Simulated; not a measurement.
# Nb36B72, 108 atoms: tuning a run for speed, part 2 of 2

Single point, PBE, plane waves PAW. Earlier steps stand in the parts before.

**10. Change: dr2_threshold 1.0e-8**

The input, input.yaml:

```yaml
crystal:
  lattice:
    - [12.444376, 0.000000, 0.000000]
    - [-4.666641, 8.082858, 0.000000]
    - [0.000000, 0.000000, 10.035618]
  atoms:
    - { symbol: Nb, position: [0.001893, 0.005253, -0.003190] }
    - { symbol: B, position: [0.084583, 0.229122, 0.168103] }
    - { symbol: B, position: [0.169151, 0.109846, 0.169600] }
    - { symbol: Nb, position: [-0.007138, -0.000463, 0.328666] }
    - { symbol: B, position: [0.088179, 0.226680, 0.499827] }
    - { symbol: B, position: [0.166787, 0.114040, 0.504511] }
    - { symbol: Nb, position: [0.000888, 0.005699, 0.669010] }
    - { symbol: B, position: [0.086305, 0.221417, 0.838114] }
    - { symbol: B, position: [0.167129, 0.118114, 0.842331] }
    - { symbol: Nb, position: [-0.002751, 0.344010, 0.003173] }
    - { symbol: B, position: [0.082573, 0.564458, 0.165309] }
    - { symbol: B, position: [0.165106, 0.446610, 0.160785] }
    - { symbol: Nb, position: [-0.007530, 0.324807, 0.334467] }
    - { symbol: B, position: [0.082115, 0.552350, 0.500094] }
    - { symbol: B, position: [0.166387, 0.444273, 0.502710] }
    - { symbol: Nb, position: [-0.001738, 0.339246, 0.664357] }
    - { symbol: B, position: [0.080115, 0.555310, 0.836030] }
    - { symbol: B, position: [0.165347, 0.450261, 0.833083] }
    - { symbol: Nb, position: [-0.003460, 0.666219, -0.003044] }
    - { symbol: B, position: [0.086567, 0.890714, 0.161498] }
    - { symbol: B, position: [0.164296, 0.780083, 0.162798] }
    - { symbol: Nb, position: [-0.002399, 0.668753, 0.339213] }
    - { symbol: B, position: [0.083681, 0.881861, 0.502610] }
    - { symbol: B, position: [0.163875, 0.776491, 0.500899] }
    - { symbol: Nb, position: [0.000623, 0.668113, 0.665755] }
    - { symbol: B, position: [0.084931, 0.881875, 0.835633] }
    - { symbol: B, position: [0.163141, 0.776244, 0.835718] }
    - { symbol: Nb, position: [0.254305, 0.004703, -0.000616] }
    - { symbol: B, position: [0.333700, 0.221592, 0.161497] }
    - { symbol: B, position: [0.415132, 0.111064, 0.163204] }
    - { symbol: Nb, position: [0.251978, -0.003514, 0.336620] }
    - { symbol: B, position: [0.331605, 0.219260, 0.494326] }
    - { symbol: B, position: [0.414266, 0.111161, 0.496757] }
    - { symbol: Nb, position: [0.250922, 0.001284, 0.659919] }
    - { symbol: B, position: [0.335708, 0.220937, 0.828707] }
    - { symbol: B, position: [0.419839, 0.115762, 0.832266] }
    - { symbol: Nb, position: [0.255871, 0.341842, -0.001302] }
    - { symbol: B, position: [0.336153, 0.555092, 0.165235] }
    - { symbol: B, position: [0.413940, 0.444162, 0.168022] }
    - { symbol: Nb, position: [0.249984, 0.331923, 0.340275] }
    - { symbol: B, position: [0.327418, 0.549024, 0.495910] }
    - { symbol: B, position: [0.417676, 0.449271, 0.499483] }
    - { symbol: Nb, position: [0.250315, 0.336097, 0.662491] }
    - { symbol: B, position: [0.340704, 0.555954, 0.838764] }
    - { symbol: B, position: [0.415574, 0.441972, 0.832863] }
    - { symbol: Nb, position: [0.245115, 0.664372, 0.003588] }
    - { symbol: B, position: [0.336785, 0.895476, 0.165199] }
    - { symbol: B, position: [0.422351, 0.778956, 0.166352] }
    - { symbol: Nb, position: [0.244359, 0.666425, 0.330062] }
    - { symbol: B, position: [0.334989, 0.880310, 0.500557] }
    - { symbol: B, position: [0.424018, 0.768689, 0.500991] }
    - { symbol: Nb, position: [0.248520, 0.664185, 0.667954] }
    - { symbol: B, position: [0.336952, 0.891668, 0.831759] }
    - { symbol: B, position: [0.417064, 0.779896, 0.829863] }
    - { symbol: Nb, position: [0.505431, -0.002310, 0.005766] }
    - { symbol: B, position: [0.593235, 0.219312, 0.168019] }
    - { symbol: B, position: [0.665258, 0.114775, 0.163984] }
    - { symbol: Nb, position: [0.501183, -0.000219, 0.335893] }
    - { symbol: B, position: [0.589754, 0.223003, 0.498176] }
    - { symbol: B, position: [0.670120, 0.105242, 0.497845] }
    - { symbol: Nb, position: [0.498286, 0.002606, 0.663754] }
    - { symbol: B, position: [0.586240, 0.221189, 0.832629] }
    - { symbol: B, position: [0.667827, 0.109538, 0.825585] }
    - { symbol: Nb, position: [0.500374, 0.334097, 0.001419] }
    - { symbol: B, position: [0.580123, 0.559408, 0.159703] }
    - { symbol: B, position: [0.669970, 0.442772, 0.165927] }
    - { symbol: Nb, position: [0.497810, 0.336058, 0.330542] }
    - { symbol: B, position: [0.587026, 0.561128, 0.503107] }
    - { symbol: B, position: [0.670050, 0.442588, 0.501843] }
    - { symbol: Nb, position: [0.498351, 0.330573, 0.669197] }
    - { symbol: B, position: [0.587130, 0.561124, 0.833110] }
    - { symbol: B, position: [0.669504, 0.434321, 0.834390] }
    - { symbol: Nb, position: [0.502034, 0.665966, -0.001653] }
    - { symbol: B, position: [0.579929, 0.888059, 0.164913] }
    - { symbol: B, position: [0.671404, 0.778292, 0.163225] }
    - { symbol: Nb, position: [0.497397, 0.668739, 0.336326] }
    - { symbol: B, position: [0.583106, 0.892872, 0.490481] }
    - { symbol: B, position: [0.666074, 0.785765, 0.500841] }
    - { symbol: Nb, position: [0.501707, 0.661298, 0.667381] }
    - { symbol: B, position: [0.582665, 0.892005, 0.832183] }
    - { symbol: B, position: [0.665158, 0.779431, 0.827875] }
    - { symbol: Nb, position: [0.754483, 0.001105, 0.000199] }
    - { symbol: B, position: [0.833270, 0.221048, 0.173430] }
    - { symbol: B, position: [0.918621, 0.110530, 0.154422] }
    - { symbol: Nb, position: [0.748525, 0.001587, 0.337502] }
    - { symbol: B, position: [0.832295, 0.222442, 0.497844] }
    - { symbol: B, position: [0.921453, 0.110071, 0.501274] }
    - { symbol: Nb, position: [0.749992, -0.002661, 0.665694] }
    - { symbol: B, position: [0.830041, 0.220723, 0.834316] }
    - { symbol: B, position: [0.916032, 0.112182, 0.837243] }
    - { symbol: Nb, position: [0.751977, 0.332964, -0.000318] }
    - { symbol: B, position: [0.832965, 0.558639, 0.165655] }
    - { symbol: B, position: [0.911961, 0.441902, 0.166277] }
    - { symbol: Nb, position: [0.747205, 0.332051, 0.328757] }
    - { symbol: B, position: [0.837948, 0.556473, 0.500575] }
    - { symbol: B, position: [0.915830, 0.435722, 0.501356] }
    - { symbol: Nb, position: [0.748389, 0.336648, 0.669427] }
    - { symbol: B, position: [0.832599, 0.551348, 0.839733] }
    - { symbol: B, position: [0.916899, 0.443215, 0.833179] }
    - { symbol: Nb, position: [0.749088, 0.671717, -0.005295] }
    - { symbol: B, position: [0.832442, 0.894076, 0.171834] }
    - { symbol: B, position: [0.919965, 0.779897, 0.168250] }
    - { symbol: Nb, position: [0.748698, 0.663987, 0.335118] }
    - { symbol: B, position: [0.833274, 0.883461, 0.502833] }
    - { symbol: B, position: [0.918441, 0.781715, 0.494779] }
    - { symbol: Nb, position: [0.742335, 0.663145, 0.661019] }
    - { symbol: B, position: [0.831530, 0.894348, 0.838271] }
    - { symbol: B, position: [0.916627, 0.775130, 0.837163] }
kpoints:
  mp_grid: { grid: [2, 3, 2] }
hamiltonian:
  xc: pbe
  pseudopotentials: { paw: { folder: soft_1 } }
scf:
  occupations: { method: fermi_dirac, width: 0.1 }
  convergence: { dr2_threshold: 1.0e-8 }
output: { forces: true, stress: true }
```

The run is started by

```bash
$ taskset -c 8-63 dft run input.yaml --backend cpu --max-ram 64GiB --events-out ev --progress --plain --runs-dir out
```

Standard output (excerpt; [...] marks lines left out):

```text
[...]
Pseudopotentials: kind: paw
Pseudopotential: Nb, paw, valence charge 13, recommended cutoff 420 eV (normal), <dir>
Pseudopotential: B, paw, valence charge 3, recommended cutoff 420 eV (normal), <dir>
Functional definition: PBE
[...]
Crystal: 108 atoms, lattice volume = 1009.444 Å³
Basis set: ecut = 420 eV, 19771 PW (Γ), exchange–correlation on 180×128×144 points (8 copies of the dense FFT grid, shifted against one another)
Bands: 450, of which v1, the nominal top of the filled ones, is band 342 counted from 1 (341 counted from 0)
Symmetry: 1 space group operations
Space group: P1 (ITA 1), of the structure as read, at distance tolerance 1.0e-4 Å
k-points: 8 of 12 (time reversal used)
[...]
  atom  12  B      0.19878222     0.11759469     0.69755333
  atom  13  Nb     0.81219693     1.02453090    -0.23804865
  atom  14  B     -0.11146720     0.11069422    -0.13874310
  atom  15  B     -0.35424013     0.09952998    -0.43198110
  atom  16  Nb     0.72358683    -0.89412442     0.53912498
  atom  17  B      0.44942115     0.19542227    -0.30370898
  atom  18  B      0.73167042    -0.66552768     0.13864711
  atom  19  Nb     0.33734705     0.18938922     0.50334919
[...]
--- Stress (GPa, compression-positive) ---
        0.337007       0.409366       0.164741
        0.409366      -0.439319      -0.046807
        0.164741      -0.046807      -0.131265
  P = ⅓ Tr σ = -0.0779 GPa (-0.779 kbar)
```

Wall time 34 s, CPU time 28 min, peak memory 13 GiB, 10 SCF iterations in all (56 threads).

**11. Change: lower_state_search off**

input.yaml: that of step 10 with these lines changed.

```diff
@@ -121,3 +121,3 @@
   occupations: { method: fermi_dirac, width: 0.1 }
-  convergence: { dr2_threshold: 1.0e-8 }
+  lower_state_search: "off"
 output: { forces: true, stress: true }
```

The run is started by

```bash
$ taskset -c 8-63 dft run input.yaml --backend cpu --max-ram 64GiB --events-out ev --progress --plain --runs-dir out
```

Standard output (excerpt; [...] marks lines left out):

```text
[...]
[... 4 set-up lines as earlier in the session ...]
[...]
Crystal: 108 atoms, lattice volume = 1009.444 Å³
Basis set: ecut = 420 eV, 19771 PW (Γ), exchange–correlation on 180×128×144 points (8 copies of the dense FFT grid, shifted against one another)
Bands: 450, of which v1, the nominal top of the filled ones, is band 342 counted from 1 (341 counted from 0)
[... 2 set-up lines as earlier in the session ...]
k-points: 8 of 12 (time reversal used)
[...]
  atom  12  B      0.19877045     0.11760766     0.69756653
  atom  13  Nb     0.81215128     1.02453669    -0.23792764
  atom  14  B     -0.11146179     0.11068653    -0.13875029
  atom  15  B     -0.35423866     0.09952971    -0.43198215
  atom  16  Nb     0.72355049    -0.89413819     0.53900732
  atom  17  B      0.44941780     0.19541883    -0.30371899
  atom  18  B      0.73167101    -0.66552163     0.13863125
  atom  19  Nb     0.33729796     0.18934157     0.50333841
[...]
--- Stress (GPa, compression-positive) ---
        0.337169       0.409357       0.164745
        0.409357      -0.439163      -0.046804
        0.164745      -0.046804      -0.131414
  P = ⅓ Tr σ = -0.0778 GPa (-0.778 kbar)
```

Wall time 30 s, CPU time 25 min, peak memory 13 GiB, 8 SCF iterations in all (56 threads).

**12. Change: xc_grid 3**

input.yaml: that of step 11 with these lines changed.

```diff
@@ -116,2 +116,3 @@
   mp_grid: { grid: [2, 3, 2] }
+basis: { xc_grid: 3 }
 hamiltonian:
@@ -121,3 +122,2 @@
   occupations: { method: fermi_dirac, width: 0.1 }
-  lower_state_search: "off"
 output: { forces: true, stress: true }
```

The run is started by

```bash
$ taskset -c 8-63 dft run input.yaml --backend cpu --max-ram 64GiB --events-out ev --progress --plain --runs-dir out
```

Standard output (excerpt; [...] marks lines left out):

```text
[...]
[... 4 set-up lines as earlier in the session ...]
[...]
Crystal: 108 atoms, lattice volume = 1009.444 Å³
Basis set: ecut = 420 eV, 19771 PW (Γ), exchange–correlation on 270×192×216 points (27 copies of the dense FFT grid, shifted against one another)
Bands: 450, of which v1, the nominal top of the filled ones, is band 342 counted from 1 (341 counted from 0)
[... 2 set-up lines as earlier in the session ...]
k-points: 8 of 12 (time reversal used)
[...]
  atom  12  B      0.19877026     0.11760736     0.69756689
  atom  13  Nb     0.81215099     1.02453626    -0.23792768
  atom  14  B     -0.11146188     0.11068655    -0.13875005
  atom  15  B     -0.35423855     0.09953005    -0.43198219
  atom  16  Nb     0.72355088    -0.89413852     0.53900711
  atom  17  B      0.44941845     0.19541861    -0.30371886
  atom  18  B      0.73167099    -0.66552192     0.13863107
  atom  19  Nb     0.33729716     0.18934169     0.50333794
[...]
--- Stress (GPa, compression-positive) ---
        0.337174       0.409357       0.164745
        0.409357      -0.439159      -0.046804
        0.164745      -0.046804      -0.131403
  P = ⅓ Tr σ = -0.0778 GPa (-0.778 kbar)
```

Wall time 30 s, CPU time 25 min, peak memory 13 GiB, 8 SCF iterations in all (56 threads).

**13. Speed-up with more threads**

```tsv
threads	wall time	speed-up	efficiency	CPU time
4	5.2 min	1	100 %	21 min
16	83 s	3.8	95 %	22 min
28	51 s	6.2	88 %	22 min
42	36 s	8.6	82 %	23 min
56	30 s	10	75 %	25 min
```

**14. The tuning table**

```tsv
change	wall time	speed-up	SCF iterations	peak memory (GiB)	energy change (meV/atom)
none	30 s	1	8	13	0
--precision f64	67 s	0.45	8	10	-0.00
--kpoint-batch 8	44 s	0.68	8	21	-0.00
preconditioner ldos	34 s	0.88	9	13	-0.00
dr2_threshold 1.0e-8	34 s	0.87	10	13	-0.00
lower_state_search off	30 s	1	8	13	+0.00
xc_grid 3	30 s	1	8	13	-0.00
```

**15. What came out**

The summary covers parts 1 to 2.

| quantity | value |
| --- | --- |
| reference | 30 s on 56 threads |
| fastest over threads | 30 s on 56 |
| speed-up from 4 to 56 threads | 10 (75 % efficient) |
| best change | none beyond the noise |
| worst change | --precision f64: 2.2 times as slow |

Going from 4 to 56 threads cuts the time by a factor of 10, 75 % of the ideal. Changes under about 3 % are taken as noise (repeats on such hosts differ by a few per cent). No change beats the defaults here. --precision f64 costs most. In the reference run the eigensolver takes 83 % of the time. The figures hold for this build, input and host.

Hardware for the timed runs behind this: 4 to 56 threads of Arm Neoverse N1. The program was a development build.
